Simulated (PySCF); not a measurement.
**C2H6NSi (SMILES C/N=C\[SiH2]): UPBE/6-31G**

Aim: the vertical ionisation energy of C2H6NSi at UPBE/6-31G, from 2 runs. The job is set up through a Python script.

Program for the calculation: PySCF 2.14.0.

## (1) The system as given

The species is C2H6NSi (10 atoms), meant as a doublet with charge 0. As SMILES, `C/N=C\[SiH2]`. The coordinates come from a GFN2-xTB relaxation.

Bond lengths: C1–N2 1.433 Å, N2–C3 1.260 Å, C3–Si4 1.906 Å, C1–H5 1.094 Å, C1–H6 1.090 Å, C1–H7 1.093 Å, C3–H8 1.088 Å, Si4–H9 1.459 Å, Si4–H10 1.459 Å. Some angles: C1–N2–C3 121.4°, N2–C3–Si4 126.8°, N2–C1–H5 111.7°, N2–C1–H6 107.9°, N2–C1–H7 111.4°, N2–C3–H8 113.8°, Si4–C3–H8 119.4°, C3–Si4–H9 112.2°, C3–Si4–H10 112.1°, H5–C1–H6 109.0°.

## (2) A single-point energy at UPBE/6-31G

run.py reads:

```python
from pyscf import gto, dft

mol = gto.M(
    atom='''
C       -0.952850       0.728870      -0.676740
N       -1.073990      -0.630350      -0.239180
C       -0.139120      -1.207530       0.377320
Si       1.552800      -0.463030       0.840220
H       -0.757760       1.407510       0.158730
H       -1.891370       1.011790      -1.153050
H       -0.139780       0.845300      -1.398480
H       -0.362560      -2.236250       0.650530
H        1.428720       0.647960       1.777470
H        2.335910      -0.104290      -0.336820
''',
    charge=0,
    basis='6-31g',
    spin=1,
    verbose=3,
    max_memory=1860,
)

myscf = dft.UKS(mol, xc='pbe')
myscf.grids.level = 4
myscf.conv_tol = 1e-10
myscf.kernel()
if not myscf.converged:
    myscf = myscf.newton().run(myscf.mo_coeff, myscf.mo_occ)

e_tot = myscf.e_tot
print(f'total energy: {e_tot:.8f} hartree')
```

Started as:

```console
$ OMP_NUM_THREADS=1 python run.py
```

Log:

```text
converged SCF energy = -423.561552164835  <S^2> = 0.75193692  2S+1 = 2.001936
total energy: -423.56155216 hartree
```

Wall time 16 s (1 thread of Arm Neoverse V1, shared host); peak memory 0.32 GiB.

## (3) The singlet cation at the same level

input.xyz reads:

```xyz
10
C2H6NSi
C     -0.952850     0.728870    -0.676740
N     -1.073990    -0.630350    -0.239180
C     -0.139120    -1.207530     0.377320
Si     1.552800    -0.463030     0.840220
H     -0.757760     1.407510     0.158730
H     -1.891370     1.011790    -1.153050
H     -0.139780     0.845300    -1.398480
H     -0.362560    -2.236250     0.650530
H      1.428720     0.647960     1.777470
H      2.335910    -0.104290    -0.336820
```

run.py reads:

```python
from pyscf import gto, dft

mol = gto.Mole()
mol.atom = 'input.xyz'
mol.charge = 1
mol.max_memory = 1860
mol.basis = '6-31g'
mol.verbose = 3
mol.build()

calc0 = dft.RKS(mol, xc='pbe')
calc0.conv_tol = 1e-10
calc0.grids.level = 4
calc0.kernel()
if not calc0.converged:
    calc0 = calc0.newton().run(calc0.mo_coeff, calc0.mo_occ)

energy = calc0.e_tot
print('E(%s) = %.9f' % ('PBE', energy))
```

Started as:

```console
$ OMP_NUM_THREADS=1 python run.py
```

Log:

```text
converged SCF energy = -423.269239391499
E(PBE) = -423.269239391
```

Wall time 12 s (1 thread of Arm Neoverse V1, shared host); peak memory 0.3 GiB.

## (4) What came out

Level: UPBE/6-31G.

| quantity | value |
| --- | --- |
| doublet C2H6NSi: total energy | -423.56155 Eh |
| doublet C2H6NSi: dipole moment | 1.19 D |
| doublet C2H6NSi: HOMO energy (highest over α and β) | -4.83 eV |
| doublet C2H6NSi: LUMO energy (lowest over α and β) | -3.32 eV |
| doublet C2H6NSi: ⟨S²⟩ | 0.752 |
| singlet cation: total energy | -423.26924 Eh |
| singlet cation: HOMO energy | -11.58 eV |
| singlet cation: LUMO energy | -10.90 eV |
| singlet cation: HOMO–LUMO gap | 0.67 eV |
| vertical ionisation energy (to the singlet cation) | 7.954 eV |

Removing an electron at fixed nuclei costs 7.95 eV (183 kcal/mol). Only the singlet of the ionised species was computed; a triplet could lie lower. Mulliken charges (doublet C2H6NSi) run from -0.38 on C1 to +0.28 on Si4.
